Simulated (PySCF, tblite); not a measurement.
# BGeH₅O₂P radical: geometry, infrared bands and EPR parameters

What infrared bands and EPR parameters should BGeH₅O₂P radical (`O[B](O)[GeH2][PH]`) show?

Computed with tblite 0.8.0 and PySCF 2.14.0, with density-fitted response routines of our own, on a single molecule in the gas phase. Atoms count from 0, in the outputs and in this text.

### 1 Starting geometry

10 atoms, charge 0, multiplicity 2; geometry from: force field or distance geometry start.

Bonds of the start (Å): O0–B1 1.45, B1–O2 1.45, B1–Ge3 2.02, Ge3–P4 2.25, O0–H5 0.99, O2–H6 1.01, Ge3–H7 1.58, Ge3–H8 1.52, P4–H9 1.41.

### 2 Relaxing the molecule with GFN2-xTB

Job settings and geometry (Å):

```
{"job": {"kind": "relax", "xc": "GFN2-xTB", "basis": "xTB"}, "charge": 0, "multiplicity": 2}
O     -1.287100    -0.715300     1.382900
B     -0.830100    -0.310800     0.064700
O     -1.633400    -0.523900    -1.128700
Ge     0.706300     0.989300    -0.121900
P      2.363200    -0.185800    -1.090800
H     -1.141600    -1.674500     1.556500
H     -2.530600    -0.122700    -0.912500
H      1.251600     1.440100     1.286000
H      0.295000     2.206900    -0.938400
H      2.815600    -1.098600    -0.120300
```

Launch:

```bash
OMP_NUM_THREADS=1 python probes_run.py task.json out
```

One launch serves the whole session: the jobs run in the order shown.

What it wrote:

```text
step      E/eV     max force
  0    -444.94287    2.994
  1    -445.27169    1.740
  2    -445.44385    1.257
  3    -445.49121    0.773
  4    -445.65346    1.112
  5    -445.72557    1.293
  6    -445.84994    1.360
  7    -445.91473    0.697
  8    -445.97076    0.702
  9    -446.04516    0.989
 10    -446.13525    1.314
 11    -446.20614    1.056
 12    -446.15519    2.126
 13    -446.27830    0.606
 14    -446.29529    0.357
 15    -446.31936    0.537
 16    -446.32816    0.315
 17    -446.33470    0.215
 18    -446.33814    0.164
 19    -446.34187    0.184
 20    -446.34484    0.180
 21    -446.34780    0.187
 22    -446.35012    0.150
 23    -446.35149    0.086
 24    -446.35228    0.086
 25    -446.35288    0.068
 26    -446.35342    0.077
 27    -446.35398    0.072
 28    -446.35440    0.070
 29    -446.35460    0.043
 30    -446.35467    0.021
 31    -446.35471    0.021
 32    -446.35475    0.022
 33    -446.35480    0.031
 34    -446.35484    0.025
 35    -446.35487    0.014
 36    -446.35489    0.013
 37    -446.35491    0.015
 38    -446.35494    0.022
 39    -446.35497    0.021
 40    -446.35500    0.016
 41    -446.35502    0.012
 42    -446.35505    0.017
 43    -446.35508    0.028
 44    -446.35514    0.035
 45    -446.35520    0.034
 46    -446.35525    0.020
 47    -446.35526    0.009
```

Relaxation path: (not every step is listed)

```csv
step,energy from step 0 (eV),largest force (eV/Å)
0,0.0000,2.9938
1,-0.3288,1.7405
2,-0.5010,1.2565
3,-0.5483,0.7727
4,-0.7106,1.1116
5,-0.7827,1.2929
6,-0.9071,1.3599
7,-0.9719,0.6968
8,-1.0279,0.7024
11,-1.2633,1.0557
14,-1.3524,0.3575
17,-1.3918,0.2148
20,-1.4020,0.1800
23,-1.4086,0.0860
26,-1.4106,0.0774
29,-1.4117,0.0431
32,-1.4119,0.0220
35,-1.4120,0.0144
38,-1.4121,0.0222
41,-1.4121,0.0119
42,-1.4122,0.0166
43,-1.4122,0.0277
44,-1.4123,0.0354
45,-1.4123,0.0342
46,-1.4124,0.0204
47,-1.4124,0.0091
```

Distances of close pairs at the start and the end, largest changes first:

```csv
bond,before (Å),after (Å),change (Å)
B1–O2,1.454,1.342,-0.112
O0–B1,1.453,1.344,-0.109
Ge3–H7,1.576,1.514,-0.061
O2–H6,1.006,0.961,-0.045
Ge3–P4,2.251,2.287,+0.036
O0–H5,0.986,0.961,-0.025
Ge3–H8,1.523,1.508,-0.015
P4–H9,1.407,1.393,-0.014
```

The next job starts from the end point, and lists it.

### 3 Infrared spectrum with GFN2-xTB

Job settings and geometry (Å):

```
{"job": {"kind": "ir", "xc": "GFN2-xTB", "basis": "xTB"}, "charge": 0, "multiplicity": 2}
O     -0.933655    -0.956242     1.231377
B     -0.866021    -0.200395     0.122093
O     -1.780570    -0.167096    -0.860069
Ge     0.790217     0.945033    -0.120375
P      2.536196    -0.103594    -1.159836
H     -1.698061    -1.521815     1.369104
H     -2.569273    -0.711733    -0.792652
H      1.307088     1.499200     1.190715
H      0.526427     2.198374    -0.916401
H      2.696535    -0.977079    -0.086485
```

What it wrote:

```text
mode    cm-1     km/mol
  1      29.5      0.34
  2      71.8      1.39
  3     130.7     10.17
  4     171.3      8.59
  5     284.5     22.35
  6     354.9     46.61
  7     364.5     11.74
  8     389.7     22.49
  9     516.7     51.50
 10     559.6      0.03
 11     590.2      5.12
 12     612.7     94.08
 13     620.3    435.57
 14     764.1     35.80
 15     866.4    261.76
 16     908.7    274.37
 17     953.7     46.85
 18    1180.2    171.49
 19    1286.3    391.98
 20    1875.2    367.73
 21    1961.2    514.56
 22    2250.2    174.78
 23    3529.9     16.56
 24    3534.4      4.55
```

Which atoms move in the most intense modes:

```csv
cm⁻¹,km/mol,atoms
620,435.6,"H6 31 %, H5 31 %"
866,261.8,"H8 50 %, H7 46 %"
909,274.4,"H6 48 %, H5 43 %"
1180,171.5,"B1 55 %, H5 13 %, H6 13 %"
1286,392.0,"B1 70 %, O2 15 %, O0 14 %"
1875,367.7,"H7 86 %, H8 13 %"
1961,514.6,"H8 85 %, H7 13 %"
2250,174.8,H9 97 %
```

### 4 EPR parameters: B3LYP/def2-TZVP-core+pcH-1

Same as in step 3 but for these lines:

```diff
@@ -1,2 +1,2 @@
-{"job": {"kind": "ir", "xc": "GFN2-xTB", "basis": "xTB"}, "charge": 0, "multiplicity": 2}
+{"job": {"kind": "epr", "basis": "pcH-1"}, "charge": 0, "multiplicity": 2}
 O     -0.933655    -0.956242     1.231377
```

Method: UKS B3LYP, def2-TZVP-core on Ge, pcH-1 on B H O P, non-relativistic, mean-field spin-orbit, GIAO.

What it wrote:

```text
UKS, coarse grid
  cycle   1  E = -2596.61857270  |g| = 1.46e+00
  cycle   2  E = -2596.40725580  |g| = 1.28e+00
  cycle   3  E = -2596.76621472  |g| = 4.25e-01
  cycle   4  E = -2596.81770093  |g| = 7.62e-02
  cycle   5  E = -2596.81882016  |g| = 1.77e-02
  cycle   6  E = -2596.81889614  |g| = 3.11e-03
  cycle   7  E = -2596.81890269  |g| = 1.12e-03
  cycle   8  E = -2596.81890149  |g| = 6.39e-04
UKS, final grid
  cycle   1  E = -2596.81887602  |g| = 6.49e-04
  cycle   2  E = -2596.81887574  |g| = 1.13e-03
  cycle   3  E = -2596.81887618  |g| = 6.45e-05
  cycle   4  E = -2596.81887618  |g| = 3.23e-05
  cycle   5  E = -2596.81887618  |g| = 8.32e-06
E = -2596.81887618 Eh   <S^2> = 0.7537 (exact 0.7500)
g shifts (ppm)      1          2          3
  rmc          -164       -164       -164
  gc              1         37         42
  oz_so        -386       7665      23060
  total        -550       7537      22938
hyperfine (MHz)  atom isotope    a_iso     a_fc   dipolar eigenvalues
    0   17O      -4.03      -4.03     -0.38      0.11      0.27
    1   11B      33.88      33.88     -2.18     -1.54      3.72
    2   17O      -3.84      -3.84     -0.40      0.10      0.29
    3  73Ge      12.52      12.76     -1.18     -0.31      1.49
    4   31P     107.98     107.82   -318.75   -299.95    618.71
    5    1H       2.90       2.90     -0.67     -0.60      1.27
    6    1H       2.84       2.84     -0.75     -0.59      1.34
    7    1H      63.79      63.79     -1.94     -1.76      3.71
    8    1H       0.30       0.29     -2.12     -1.65      3.78
    9    1H     -34.91     -35.16    -17.55      2.95     14.60
```

Wall time 2.6 min (1 thread of Arm Neoverse N1, shared host); peak memory 1.1 GiB.

Principal g values 2.00177, 2.00986, 2.02526; g(iso) = 2.01229, against 2.00232 for a free electron.

Hyperfine couplings; where a row names several nuclei, a(iso) is their mean (it holds for fast rotation or exchange) and the dipolar term the largest among them:

```csv
nuclei,isotope,a(iso) (MHz),"a(iso) (G, at g = 2.0023)",largest dipolar term (MHz)
P4,31P,108.0,38.5,618.7
H9,1H,-34.9,-12.5,-17.5
B1,11B,33.9,12.1,3.7
"H7, H8",1H,32.0,11.4,3.8
Ge3,73Ge,12.5,4.5,1.5
"O0, O2",17O,-3.9,-1.4,-0.4
"H5, H6",1H,2.9,1.0,1.3
```

Mulliken spin populations:

```csv
atom,value (e)
O0,0.00
B1,0.03
O2,0.00
Ge3,-0.04
P4,1.01
H5,0.00
H6,0.00
H7,0.03
H8,0.00
H9,-0.03
```

In first order the couplings over 0.8 MHz of 31P, 1H, 11B give 112 distinct lines over 112.2 G, if the averaged nuclei exchange fast; the same motion can average rows kept apart here too.

Orbitals, density, ELF and potential are computed afterwards from the orbital file.

ELF in a plane through or near 4 of the atoms.

Values, 10 rows by 14 columns:
```
0.00 0.00 0.00 0.00 0.00 0.00 0.00 0.00 0.00 0.00 0.00 0.00 0.00 0.00
0.00 0.00 0.00 0.00 0.20 0.57 0.18 0.01 0.00 0.00 0.00 0.00 0.00 0.00
0.00 0.00 0.00 0.27 0.99 1.00 0.96 0.08 0.00 0.01 0.00 0.00 0.00 0.00
0.00 0.00 0.01 0.07 0.86 0.97 0.74 0.11 0.10 0.46 0.16 0.01 0.00 0.00
0.00 0.03 0.17 0.19 0.28 0.70 0.32 0.92 0.25 0.57 0.14 0.04 0.00 0.00
0.00 0.13 0.42 0.40 0.48 0.19 0.38 0.76 0.17 0.50 0.05 0.00 0.00 0.00
0.00 0.04 0.15 0.23 0.23 0.08 0.03 0.23 0.85 0.77 0.95 0.63 0.00 0.00
0.00 0.00 0.06 0.52 0.76 0.12 0.00 0.21 0.63 0.34 0.57 0.12 0.00 0.00
0.00 0.00 0.00 0.02 0.05 0.01 0.00 0.00 0.00 0.00 0.00 0.00 0.00 0.00
0.00 0.00 0.00 0.00 0.00 0.00 0.00 0.00 0.00 0.00 0.00 0.00 0.00 0.00
```
The map spans 10.3 Å across and 9.3 Å up, centred on the molecule. Atoms in the plane (x, y in Å): B1 (0.9, 0.1), Ge3 (-1.1, 0.6), H5 (2.3, -1.3), H8 (-1.3, 2.0).

On the surface of density 0.002 e/bohr³ the electrostatic potential runs from -1.08 V near O2 to 3.11 V near H5.

The spin density lies nearest to P4 79 %; H9 10 %.

### 5 Results

```
                                                                  quantity                  value
                                 strongest single infrared mode (GFN2-xTB)  1961 cm⁻¹, 515 km/mol
                                              zero-point energy (GFN2-xTB)          34.0 kcal/mol
                                                            g(iso) (B3LYP)                2.01229
                                                                      ⟨S²⟩     0.754 (exact 0.75)
                                        largest a(iso) (averaged by class)   31P on P4, 108.0 MHz
potential on the surface of density 0.002 e/bohr³, 1st and 99th percentile     -1.08 V and 3.11 V
```

Relaxing lowered the energy by 1.412 eV in 47 steps; the close pair that moved most is B1–O2, from 1.454 to 1.342 Å. No mode is imaginary among the 24: a minimum at this level. The strongest single mode, at 1961 cm⁻¹, moves mainly H8. GFN2-xTB is a fitted tight-binding method: band positions and strengths are rough. Its intensities can rank the bands wrongly. P4 carries the largest spin population, 1.01 e. The isotropic g lies 10.0 ppt above the free-electron value. The hyperfine terms hold no scalar relativity, which the heavier nuclei need.
